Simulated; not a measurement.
# CsTiCl3: the cost of one run

Program: an electronic-structure code. Level of theory: reference: DFT r2SCAN, plane waves, PAW, scalar-relativistic, no spin polarisation. These are calculated values, not measurements.

**1. The starting structure**

It takes space group P6_3/mmc (No. 194, hexagonal). Conventional cell: a = 7.295 Å, b = 7.295 Å, c = 6.085 Å, α = 90.00°, β = 90.00°, γ = 120.00°. Around Cl (site symmetry mm2) lie 2 Ti at 2.50 Å. Cs (site symmetry -6m2) is surrounded by 12 Cl at 3.65 to 3.77 Å. Ti (site symmetry -3m) has 6 Cl at 2.50 Å as nearest neighbours.

Coordinates:

```
Cl Cs Ti
1.0
     3.64726    6.31724    0.00000
    -3.64726    6.31724    0.00000
     0.00000    0.00000    6.08549
Cl Cs Ti
6 2 2
Direct
  0.15710 0.15710 0.25000
  0.84290 0.31420 0.75000
  0.68580 0.15710 0.25000
  0.84290 0.84290 0.75000
  0.15710 0.68580 0.25000
  0.31420 0.84290 0.75000
  0.66670 0.66660 0.25000
  0.33340 0.33330 0.75000
  0.00000 0.00000 0.00000
  0.00000 0.00000 0.50000
```

**2. The reference run**

Input file input.yaml:

```yaml
crystal:
  lattice:
    - [3.64725915, 6.31723636, 0.0]
    - [-3.64725915, 6.31723636, 0.0]
    - [0.0, 0.0, 6.08549253]
  atoms:
    - { symbol: Cl, position: [0.1571, 0.1571, 0.25] }
    - { symbol: Cl, position: [0.8429, 0.3142, 0.75] }
    - { symbol: Cl, position: [0.6858, 0.1571, 0.25] }
    - { symbol: Cl, position: [0.8429, 0.8429, 0.75] }
    - { symbol: Cl, position: [0.1571, 0.6858, 0.25] }
    - { symbol: Cl, position: [0.3142, 0.8429, 0.75] }
    - { symbol: Cs, position: [0.6667, 0.6666, 0.25] }
    - { symbol: Cs, position: [0.3334, 0.3333, 0.75] }
    - { symbol: Ti, position: [0.0, 0.0, 0.0] }
    - { symbol: Ti, position: [0.0, 0.0, 0.5] }
  symmetry: { tolerance: 0.0003 }
kpoints:
  mp_grid: { grid: [3, 3, 3], shift: [0, 0, 0] }
magnetization:
  spin_polarized: false
scf:
  occupations: { method: fermi_dirac }
hamiltonian:
  pseudopotentials: { kind: paw }
  xc: r2scan
basis:
  ecutwfc: 500
output:
  forces: true
  stress: true
  eigenvalues: true
```

Run with:

```
> dft run input.yaml --threads 1 --pin off --max-ram 2560MiB --backend cpu --events-out ev --progress --plain --runs-dir out
```

Q: Estimate wall time and peak memory on 1 thread of Intel Xeon 6975P-C (Granite Rapids), shared host.

About 13 s, with a peak of 1.2 GiB.
